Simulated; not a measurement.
# BaIr: one candidate of a structure search

The task: take a trial cell of BaIr to zero force and stress.

Program: an electronic-structure code. Level of theory: DFT PBE, scalar-relativistic, plane waves, PAW. These are calculated values, not measurements.

**1. The starting structure**

The structure is hexagonal, space group P6mm (No. 183). Conventional cell: a = 3.398 Å, b = 3.398 Å, c = 5.330 Å, α = 90.00°, β = 90.00°, γ = 120.00°. Ba (site symmetry 6mm) has 2 Ir at 2.48 to 2.85 Å as nearest neighbours. Around Ir (site symmetry 6mm) lie 2 Ba at 2.48 to 2.85 Å.

Structure file:

```xyz
2
Lattice="3.3978 0.0000 0.0000 -1.6989 2.9426 0.0000 0.0000 0.0000 5.3301" Properties=species:S:1:pos:R:3 pbc="T T T"
Ba    0.0000    0.0000    1.5947
Ir    0.0000    0.0000    4.4445
```

Recipe of the guess: random cell by space group and Wyckoff sites (P6mm, No. 183). Lengths come from tabulated atomic sizes and are only a guess.

**2. The guess as it stands, on a coarse mesh**

The input, input.yaml:

```yaml
crystal:
  lattice:
    - [3.39776467, 0.0, 0.0]
    - [-1.69888234, 2.94255052, 0.0]
    - [0.0, 0.0, 5.33014805]
  atoms:
    - { symbol: Ba, position: [0.0, 0.0, 0.2991896] }
    - { symbol: Ir, position: [0.0, 0.0, 0.83383446] }
basis:
  ecutwfc: 420
kpoints:
  mp_grid: { grid: [6, 6, 4] }
hamiltonian:
  xc: pbe
scf:
  occupations: { method: gaussian, width: 0.1 }
  lower_state_search: "off"
output:
  forces: true
  stress: true
  eigenvalues: true
```

The run is started by

```console
$ dft run input.yaml --threads 1 --pin off --max-ram 2048MiB --backend cpu --events-out ev --progress --plain --runs-dir out
```

The program printed, shortened:

```text
[...]
SCF converged after 8 iterations
Free energy (F): -17882.324185 eV
[...]
E sigma→0 (E₀):  -17882.316642 eV
Entropy (-TS):   -0.015087 eV (-7.543 meV/atom)
Fermi energy:    13.453227 eV
[...]
--- Forces (eV/Å), atoms counted from 1 ---
  atom   1  Ba    -0.00000000    -0.00000000     1.06784552
  atom   2  Ir     0.00000000     0.00000000    -1.06773012
[...]
--- Stress (GPa, compression-positive) ---
       -5.129536       0.000000       0.000000
        0.000000      -5.129536       0.000000
       -0.000000       0.000000       4.571985
  P = ⅓ Tr σ = -1.8957 GPa (-18.957 kbar)
--- Band table (eV; the first three rows and the last of 21) ---
  k-point 0: bands = ["-77.6918", "-34.8083", "-34.5182", "-34.5182", "-14.9954", "-0.3364", "1.4658", "1.4658", "8.5993", "10.2760", "12.0738", "12.0738", "12.0827", "12.0827", "13.8598", "16.6226", "16.6226", "17.3394"]
[...]
```

It took 2.6 s on 1 thread of Intel Xeon Platinum 8175M at 2.50GHz (Skylake/Cascade Lake), shared host; peak memory 0.37 GiB.

Read-out: pressure -1.9 GPa, largest force 1.07 eV/Å, gap on this mesh none (metal). A guess like this is first relaxed loosely on the coarse mesh.

(Continued in part 2 of 3.)
